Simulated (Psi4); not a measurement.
# DSD-PBEP86/cc-pVDZ (density fitting for correlation) run of CH5BO2 (SMILES COBO)

Aim: the vertical ionisation energy of CH5BO2 at DSD-PBEP86/cc-pVDZ (density fitting for correlation), from 2 runs. 

Program for the calculation: Psi4 1.11.

1 further run of the same task is left out (set aside as unsound or not needed). Runs told in other sessions of the task aren't counted.

### 1 The molecule

CH5BO2 has 9 atoms, charge 0, and is taken as a singlet. As SMILES, `COBO`. Geometry: relaxed at PBE0-D4/def2-TZVP. This is one conformer, not always the lowest.

Bond lengths: C1–O2 1.410 Å, O2–B3 1.356 Å, B3–O4 1.356 Å, C1–H5 1.094 Å, C1–H6 1.092 Å, C1–H7 1.092 Å, B3–H8 1.199 Å, O4–H9 0.962 Å. Some angles: C1–O2–B3 121.7°, O2–B3–O4 119.6°, O2–C1–H5 111.5°, O2–C1–H6 109.2°, O2–C1–H7 109.3°, O2–B3–H8 121.8°, O4–B3–H8 118.6°, B3–O4–H9 112.1°, H5–C1–H6 109.1°, H5–C1–H7 109.0°.

### 2 The energy at DSD-PBEP86/cc-pVDZ (density fitting for correlation)

job.py reads:

```python
import psi4

psi4.set_memory(2200000000)
psi4.set_num_threads(1)
psi4.core.set_output_file('run.log', False)

geom = psi4.geometry("""
0 1
C      0.281800     0.801900    -1.057400
O     -0.113500     0.454800     0.251000
B     -0.134900    -0.834100     0.671600
O     -0.524600    -1.118500     1.938500
H      0.568100    -0.079800    -1.637600
H      1.131400     1.486400    -1.006200
H     -0.544800     1.307500    -1.561700
H      0.183900    -1.738400    -0.047600
H     -0.758900    -0.326300     2.432200
symmetry c1
no_reorient
no_com
""")

psi4.set_options({
    'basis': 'cc-pVDZ',
    'puream': True,
    'e_convergence': 1e-09,
    'd_convergence': 1e-08,
    'scf_type': 'pk',
    'dft_radial_points': 99,
    'dft_spherical_points': 590,
    'num_frozen_docc': 4,
})

result = psi4.energy("dsd-pbep86")
print(f'dsd-pbep86 energy: {result:.10f} Eh')
```

Command:

```sh
$ python job.py
```

run.log:

```text
[...]
  Running in c1 symmetry.
[...]
  Nuclear repulsion =  115.438950461155656
[...]
  Multiplicity = 1
[...]
  Nalpha       = 16
  Nbeta        = 16
[...]
    Number of basis functions: 81
[...]
   @RKS iter   1:  -215.64424971684969   -8.04661e-01   6.64364e-03 DIIS/ADIIS
[...]
   @RKS iter  11:  -215.76604709284533   -5.62750e-12   4.00396e-09 DIIS
[...]
    Orbital Energies [Eh]
    ---------------------
    Doubly Occupied:
       1A    -20.072634     2A    -20.067825     3A    -10.917539
       4A     -7.337726     5A     -1.275999     6A     -1.235981
       7A     -0.865048     8A     -0.690967     9A     -0.642462
      10A     -0.593934    11A     -0.580379    12A     -0.494172
      13A     -0.480229    14A     -0.477356    15A     -0.425884
      16A     -0.404665
[...]
  @RKS Final Energy:  -215.76604709284533
   => Energetics <=
    Nuclear Repulsion Energy =            115.4389504611556561
    One-Electron Energy =                -523.4553677921201142
    Two-Electron Energy =                 200.4048261895761982
    DFT Exchange-Correlation Energy =      -8.1544559514570238
    Empirical Dispersion Energy =           0.0000000000000000
    VV10 Nonlocal Energy =                  0.0000000000000000
    Total Energy =                       -215.7660470928453265
[...]
 Multipole Moments:
 ------------------------------------------------------------------------------------
     Multipole            Electronic (a.u.)      Nuclear  (a.u.)        Total (a.u.)
 ------------------------------------------------------------------------------------
 L = 1.  Multiply by 2.5417464519 to convert [e a0] to [Debye]
 Dipole X            :          6.7057676           -6.6306710            0.0750966
 Dipole Y            :          8.1919969           -7.5953762            0.5966207
 Dipole Z            :        -24.4151565           24.0159624           -0.3991941
 Magnitude           :                                                    0.7217698
[...]
```

Standard output:

```text
dsd-pbep86 energy: -216.0822397930 Eh
```

Run time: 15 s. Hardware: 1 thread of AMD EPYC 7R43 (Zen 3), shared host; peak memory 1.4 GiB.

### 3 The doublet cation at the same level

ch5bo2.json reads:

```json
{
 "schema_name": "qcschema_input",
 "schema_version": 1,
 "molecule": {
  "schema_name": "qcschema_molecule",
  "schema_version": 2,
  "symbols": ["C", "O", "B", "O", "H", "H", "H", "H", "H"],
  "geometry": [0.53252482, 1.51537138, -1.9981964, -0.21448392, 0.85944744, 0.47432126, -0.25492405, -1.57622056, 1.26914007, -0.99135032, -2.11365867, 3.66323409, 1.07355341, -0.15080014, -3.0946155, 2.13803614, 2.80888891, -1.90144243, -1.02952279, 2.47081691, -2.95118529, 0.34752063, -3.2850999, -0.08995096, -1.43411316, -0.61661763, 4.59619188],
  "molecular_charge": 1,
  "molecular_multiplicity": 2,
  "fix_symmetry": "c1"
 },
 "driver": "energy",
 "model": {
  "method": "dsd-pbep86",
  "basis": "cc-pVDZ"
 },
 "keywords": {
  "reference": "uks",
  "puream": true,
  "e_convergence": 1e-09,
  "d_convergence": 1e-08,
  "scf_type": "pk",
  "dft_radial_points": 99,
  "dft_spherical_points": 590,
  "num_frozen_docc": 4,
  "maxiter": 100
 }
}
```

Command:

```sh
$ psi4 --qcschema ch5bo2.json -n 1 --memory 2200MB
```

stdout:

```text
[...]
  Running in c1 symmetry.
[...]
  Nuclear repulsion =  115.438950572107544
[...]
  Multiplicity = 2
[...]
  Nalpha       = 16
  Nbeta        = 15
[...]
    Number of basis functions: 81
[...]
   @UKS iter   1:  -215.25715069447338   -4.17562e-01   5.47371e-03 DIIS/ADIIS
[...]
   @UKS iter  21:  -215.37191478172045   -6.05382e-12   7.54605e-09 DIIS
[...]
   @S^2 Observed:                7.804674445E-01
[...]
    Orbital Energies [Eh]
    ---------------------
    Alpha Occupied:
       1A    -20.493040     2A    -20.344049     3A    -11.180887
       4A     -7.604188     5A     -1.669447     6A     -1.511675
       7A     -1.167636     8A     -0.983736     9A     -0.962885
      10A     -0.924897    11A     -0.914273    12A     -0.765153
      13A     -0.758521    14A     -0.745784    15A     -0.731414
      16A     -0.696768
    Alpha Virtual:
      17A     -0.115249    18A     -0.053740    19A     -0.047170
      20A     -0.014264    21A      0.009678    22A      0.010665
      23A      0.052696    24A      0.105495    25A      0.139807
[...]
  @UKS Final Energy:  -215.37191478172045
   => Energetics <=
    Nuclear Repulsion Energy =            115.4389505721075437
    One-Electron Energy =                -514.2033698029586049
    Two-Electron Energy =                 191.4326544186438355
    DFT Exchange-Correlation Energy =      -8.0401499695132479
    Empirical Dispersion Energy =           0.0000000000000000
    VV10 Nonlocal Energy =                  0.0000000000000000
    Total Energy =                       -215.3719147817204487
  UHF NO Occupations:
  HONO-2 :   14  A 1.9988459
  HONO-1 :   15  A 1.9877594
[...]
 Multipole Moments:
 ------------------------------------------------------------------------------------
     Multipole            Electronic (a.u.)      Nuclear  (a.u.)        Total (a.u.)
 ------------------------------------------------------------------------------------
 L = 1.  Multiply by 2.5417464519 to convert [e a0] to [Debye]
 Dipole X            :         -0.9247565            1.1507181            0.2259616
 Dipole Y            :         -0.8203148            1.9946939            1.1743791
 Dipole Z            :          3.0467552           -4.0759431           -1.0291879
 Magnitude           :                                                    1.5778000
[...]
```

The result, in JSON:

```text
{
 "driver": "energy",
 "model": {
  "method": "dsd-pbep86",
  "basis": "cc-pVDZ"
 },
 "success": true,
 "return_result": -215.67285286918118,
 "properties": {
  "calcinfo_nbasis": 81,
  "calcinfo_nmo": 81,
  "calcinfo_nalpha": 16,
  "calcinfo_nbeta": 15,
  "calcinfo_natom": 9,
  "nuclear_repulsion_energy": 115.43895057210754,
  "return_energy": -215.67285286918118,
  "scf_one_electron_energy": -514.2033698029586,
  "scf_two_electron_energy": 191.43265441864384,
  "scf_xc_energy": -8.040149969513248,
  "scf_dipole_moment": [0.22596161795657377, 1.1743790843686122, -1.0291879368668706],
  "scf_total_energy": -215.37191478172045,
  "scf_iterations": 21
 }
}
```

Run time: 36 s. Hardware: 1 thread of AMD EPYC 7R43 (Zen 3), shared host; peak memory 1.3 GiB.

### 4 Results

Level: DSD-PBEP86/cc-pVDZ (density fitting for correlation), 4 core orbitals frozen.

| quantity | value |
| --- | --- |
| singlet CH5BO2: total energy | -216.08224 Eh |
| singlet CH5BO2: HOMO energy (SCF part's orbitals) | -11.01 eV |
| singlet CH5BO2: LUMO energy (SCF part's orbitals) | 3.65 eV |
| singlet CH5BO2: HOMO–LUMO gap (SCF part's orbitals) | 14.66 eV |
| doublet cation: total energy | -215.67285 Eh |
| doublet cation: HOMO energy (SCF part's orbitals) (highest over α and β) | -18.29 eV |
| doublet cation: LUMO energy (SCF part's orbitals) (lowest over α and β) | -10.43 eV |
| doublet cation: ⟨S²⟩ | 0.780 |
| vertical ionisation energy (to the doublet cation) | 11.140 eV |

**Reading.** The vertical ionisation energy comes to 11.14 eV (1075 kJ/mol). The negative HOMO energy of the first species, 11.01 eV, lies 0.13 eV below that difference.
